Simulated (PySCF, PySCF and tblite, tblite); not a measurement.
**C₃H₇FO₂Si₂: a path driven as rotation about a bond, and NMR exchange**

How fast is rotation about a bond in C₃H₇FO₂Si₂ (`O=C([SiH3])/C(F)=C(/O)[SiH3]`), and when do the exchanging lines merge?

Computed with tblite 0.8.0 (tight binding) and PySCF 2.14.0 (DFT, with response routines of our own); each step states its level. Atoms count from 0 throughout.

## Step 1: The molecule as given

15 atoms, charge 0, multiplicity 1; geometry from: force field or distance geometry start.

Bonds of the start (Å): C1–C3 1.49, C1–Si2 1.88, C3–C5 1.34, C3–F4 1.37, C5–O6 1.40, C5–Si7 1.86, O0–C1 1.21, O6–H11 0.99, Si2–H10 1.48, Si2–H8 1.49, Si2–H9 1.50, Si7–H12 1.49, Si7–H13 1.49, Si7–H14 1.49.

## Step 2: GFN2-xTB relaxation, start minimum

The job: settings as JSON, then the geometry in Å.

```
{"job": {"xc": "GFN2-xTB", "basis": "xTB", "kind": "relax"}, "charge": 0, "multiplicity": 1}
O     -1.183100     1.216700    -0.649400
C     -1.037600     0.357400     0.190600
Si    -2.459300     0.020000     1.373500
C      0.205600    -0.445000     0.362500
F      0.153300    -1.358200     1.387100
C      1.341600    -0.393700    -0.341800
O      2.401100    -1.249100    -0.009000
Si     1.692500     0.754600    -1.765200
H     -2.922000    -1.394000     1.273500
H     -3.656100     0.887000     1.108700
H     -2.071700     0.247900     2.785900
H      2.120000    -1.808100     0.752100
H      0.733100     0.483200    -2.871700
H      3.062600     0.514000    -2.294300
H      1.615600     2.175200    -1.324400
```

The run is started by

```
$ OMP_NUM_THREADS=1 python ens_run.py task.json out
```

One launch serves the whole session.

Standard output:

```text
step      E/eV     max force
  0    -714.77655    2.091
  1    -714.95290    1.028
  2    -714.99220    0.771
  3    -715.01366    0.556
  4    -715.03486    0.387
  5    -715.05094    0.353
  6    -715.06966    0.444
  7    -715.08472    0.307
  8    -715.09790    0.287
  9    -715.10980    0.319
 10    -715.12148    0.331
 11    -715.13221    0.273
 12    -715.14297    0.319
 13    -715.15475    0.282
 14    -715.16674    0.261
 15    -715.17676    0.222
 16    -715.18476    0.234
 17    -715.19217    0.255
 18    -715.19891    0.201
 19    -715.20461    0.201
 20    -715.21029    0.225
 21    -715.21715    0.279
 22    -715.22530    0.252
 23    -715.23236    0.224
 24    -715.23597    0.122
 25    -715.23767    0.091
 26    -715.23939    0.127
 27    -715.24207    0.156
 28    -715.24562    0.190
 29    -715.24903    0.142
 30    -715.25175    0.147
 31    -715.25416    0.161
 32    -715.25680    0.154
 33    -715.25926    0.142
 34    -715.26067    0.078
 35    -715.26130    0.060
 36    -715.26182    0.075
 37    -715.26262    0.114
 38    -715.26379    0.156
 39    -715.26511    0.139
 40    -715.26623    0.081
 41    -715.26706    0.075
 42    -715.26775    0.088
 43    -715.26835    0.086
 44    -715.26869    0.046
 45    -715.26888    0.032
 46    -715.26911    0.054
 47    -715.26944    0.068
 48    -715.26980    0.067
 49    -715.27001    0.033
 50    -715.27009    0.021
 51    -715.27013    0.015
 52    -715.27018    0.019
 53    -715.27022    0.017
 54    -715.27025    0.015
 55    -715.27027    0.012
 56    -715.27029    0.014
 57    -715.27030    0.009
 58    -715.27031    0.005
 59    -715.27031    0.003
 60    -715.27031    0.003
```

The energy fell by 0.494 eV, and the atoms moved 0.29 Å (root mean square).

## Step 3: Relaxed scan, rotation

The job: settings as JSON, then the geometry in Å.

```
{"job": {"xc": "GFN2-xTB", "basis": "xTB", "coordinate": [["t", [0, 1, 3, 4], 0.25], ["t", [0, 1, 3, 5], 0.25], ["t", [2, 1, 3, 4], 0.25], ["t", [2, 1, 3, 5], 0.25]], "kind": "drive"}, "charge": 0, "multiplicity": 1}
O     -0.766869     1.055136    -0.708052
C     -0.855416     0.242076     0.221200
Si    -2.450011     0.102519     1.274036
C      0.263029    -0.591711     0.489967
F      0.161357    -1.494830     1.525336
C      1.377520    -0.480512    -0.260612
O      2.471890    -1.209523    -0.091088
Si     1.341006     0.828181    -1.655207
H     -2.933659    -1.271038     1.138168
H     -3.388109     1.082782     0.742241
H     -2.073328     0.377409     2.660266
H      2.371297    -1.837199     0.644653
H      0.428292     0.413324    -2.712922
H      2.701084     0.620331    -2.201075
H      1.347503     2.171044    -1.088823
```

Standard output:

```text
point  coordinate     E/eV
  0     14.100     -715.22212
  1     28.300     -715.08335
  2     43.000     -714.87261
  3     58.500     -714.66217
  4     74.000     -714.51711
  5     89.700     -714.44064
  6    105.200     -714.43675
  7    120.400     -714.47442
  8    135.300     -714.51621
  9    150.100     -714.54250
 10    165.000     -714.55068
 11    180.000     -714.54946
```

The highest point is number 6, 18.1 kcal/mol above the first.

## Step 4: Nudged elastic band, leg 1

The job, as its differences from that of step 3:

```diff
@@ -1,2 +1,2 @@
-{"job": {"xc": "GFN2-xTB", "basis": "xTB", "coordinate": [["t", [0, 1, 3, 4], 0.25], ["t", [0, 1, 3, 5], 0.25], ["t", [2, 1, 3, 4], 0.25], ["t", [2, 1, 3, 5], 0.25]], "kind": "drive"}, "charge": 0, "multiplicity": 1}
+{"job": {"xc": "GFN2-xTB", "basis": "xTB", "kind": "neb"}, "charge": 0, "multiplicity": 1}
 O     -0.766869     1.055136    -0.708052
```

Standard output:

```text
image   E - E0 / eV
  0       0.0000
  1       0.1177
  2       0.4575
  3       0.8209
  4       0.8066
  5       0.7406
  6       0.7170
```

The highest point is number 3, 18.9 kcal/mol above the first.

## Step 5: Saddle search, leg 1

The job: settings as JSON, then the geometry in Å.

```
{"job": {"xc": "GFN2-xTB", "basis": "xTB", "kind": "saddle"}, "charge": 0, "multiplicity": 1}
O     -1.911513    -0.730986    -1.189553
C     -1.294292    -0.549652    -0.167659
Si    -2.016744     0.542906     1.249667
C      0.068343    -1.124859     0.050484
F      0.058844    -2.296838     0.775343
C      1.222821    -0.567808    -0.302869
O      2.429906    -1.128797    -0.008592
Si     1.379540     1.074855    -1.226654
H     -2.774792    -0.318929     2.151643
H     -2.867250     1.526502     0.589788
H     -0.869408     1.149670     1.924705
H      2.302413    -1.973082     0.447241
H      1.385883     0.822480    -2.665553
H      2.644407     1.656769    -0.785166
H      0.241843     1.917771    -0.842825
```

Standard output:

```text
step      E/eV     max force
  0    -714.44942   0.0752
  1    -714.44412   0.0942
  2    -714.43894   0.2408
  3    -714.44268   0.0655
  4    -714.44060   0.0851
  5    -714.43928   0.1092
  6    -714.43909   0.0850
  7    -714.43984   0.1018
  8    -714.44172   0.0678
  9    -714.44202   0.1742
 10    -714.44309   0.0231
 11    -714.44430   0.0195
 12    -714.44552   0.0616
 13    -714.44481   0.0144
 14    -714.44563   0.0198
 15    -714.44635   0.0250
 16    -714.44703   0.0133
 17    -714.44777   0.0342
 18    -714.44740   0.0046
 19    -714.44784   0.0116
 20    -714.44823   0.0147
 21    -714.44858   0.0081
 22    -714.44894   0.0222
 23    -714.44920   0.0233
 24    -714.44934   0.0232
 25    -714.44873   0.0865
 26    -714.44942   0.0051
 27    -714.44943   0.0028
lowest wavenumbers (cm-1): -62.7 62.9 86.8 90.5 121.5 148.2
```

Point group C1; 1 imaginary mode, 63i cm⁻¹, carried by O0, Si2, F4, Si7. Steps downhill from it reached both ends.

## Step 6: Shieldings, start: revPBE/pcSseg-1

The job: settings as JSON, then the geometry in Å.

```
{"job": {"kind": "nmr", "xc": "revPBE", "basis": "pcSseg-1", "pop": false}, "charge": 0, "multiplicity": 1}
O     -0.766869     1.055136    -0.708052
C     -0.855416     0.242076     0.221200
Si    -2.450011     0.102519     1.274036
C      0.263029    -0.591711     0.489967
F      0.161357    -1.494830     1.525336
C      1.377520    -0.480512    -0.260612
O      2.471890    -1.209523    -0.091088
Si     1.341006     0.828181    -1.655207
H     -2.933659    -1.271038     1.138168
H     -3.388109     1.082782     0.742241
H     -2.073328     0.377409     2.660266
H      2.371297    -1.837199     0.644653
H      0.428292     0.413324    -2.712922
H      2.701084     0.620331    -2.201075
H      1.347503     2.171044    -1.088823
```

Standard output:

```text
coarse grid: 14104 points
cycle   1  E = -947.1956197631  dE =  1.019e+00  |g| = 9.872e-01  |ddm| = 3.679e+00
cycle   2  E = -945.8704867982  dE =  1.325e+00  |g| = 2.628e+00  |ddm| = 4.118e+00
cycle   3  E = -947.3142402013  dE = -1.444e+00  |g| = 5.173e-01  |ddm| = 3.667e+00
cycle   4  E = -947.3568007240  dE = -4.256e-02  |g| = 2.650e-01  |ddm| = 6.918e-01
cycle   5  E = -947.3646761947  dE = -7.875e-03  |g| = 1.674e-01  |ddm| = 3.756e-01
cycle   6  E = -947.3719724427  dE = -7.296e-03  |g| = 4.189e-02  |ddm| = 2.022e-01
cycle   7  E = -947.3723425476  dE = -3.701e-04  |g| = 1.362e-02  |ddm| = 4.503e-02
cycle   8  E = -947.3723864273  dE = -4.388e-05  |g| = 2.580e-03  |ddm| = 1.738e-02
cycle   9  E = -947.3723881774  dE = -1.750e-06  |g| = 6.500e-04  |ddm| = 3.640e-03
final grid: 129104 points
cycle  10  E = -947.4710367864  dE =  5.213e-06  |g| = 2.180e-02  |ddm| = 4.598e-02
cycle  11  E = -947.4703875106  dE =  6.493e-04  |g| = 6.153e-02  |ddm| = 6.347e-02
cycle  12  E = -947.4711078329  dE = -7.203e-04  |g| = 8.337e-03  |ddm| = 5.401e-02
cycle  13  E = -947.4711221012  dE = -1.427e-05  |g| = 2.128e-03  |ddm| = 9.015e-03
cycle  14  E = -947.4711228539  dE = -7.527e-07  |g| = 1.067e-03  |ddm| = 2.863e-03
cycle  15  E = -947.4711231624  dE = -3.085e-07  |g| = 1.556e-04  |ddm| = 1.081e-03
cycle  16  E = -947.4711231678  dE = -5.442e-09  |g| = 5.004e-05  |ddm| = 1.809e-04
cycle  17  E = -947.4711231682  dE = -4.165e-10  |g| = 1.093e-05  |ddm| = 4.257e-05
converged SCF energy = -947.4711231682

GIAO shielding tensors (ppm)
atom      isotropic    diamagn.    paramagn.     s11        s22        s33       span
  0 O     -273.950     404.731    -678.681   -858.803   -271.331    308.285   1167.087
  1 C      -25.896     253.426    -279.322   -110.363    -62.378     95.053    205.415
  2 Si     423.419     881.265    -457.847    384.031    435.041    451.183     67.152
  3 C       24.681     259.810    -235.129    -39.214     45.875     67.382    106.596
  4 F      324.722     475.528    -150.807    240.483    326.479    407.203    166.719
  5 C       17.231     259.194    -241.963    -47.828    -21.167    120.690    168.519
  6 O      169.859     384.669    -214.810     94.289    105.662    309.626    215.337
  7 Si     430.686     878.608    -447.922    392.029    422.308    477.721     85.692
  8 H       27.286      29.335      -2.049     24.133     26.629     31.095      6.962
  9 H       27.920      29.046      -1.126     24.735     26.507     32.517      7.782
 10 H       27.286      29.333      -2.048     24.135     26.625     31.097      6.962
 11 H       25.760      32.594      -6.833     18.368     26.968     31.945     13.577
 12 H       27.182      28.999      -1.817     23.901     26.291     31.354      7.454
 13 H       27.525      27.883      -0.358     23.925     26.333     32.318      8.393
 14 H       27.180      28.997      -1.816     23.898     26.289     31.355      7.457
```

Wall time 36 s (1 thread of Arm Neoverse V2, shared host); peak memory 0.7 GiB.

In short: HOMO -5.92 eV, LUMO -3.00 eV; dipole 2.48 D.

(Part 1 of 2 ends here.)
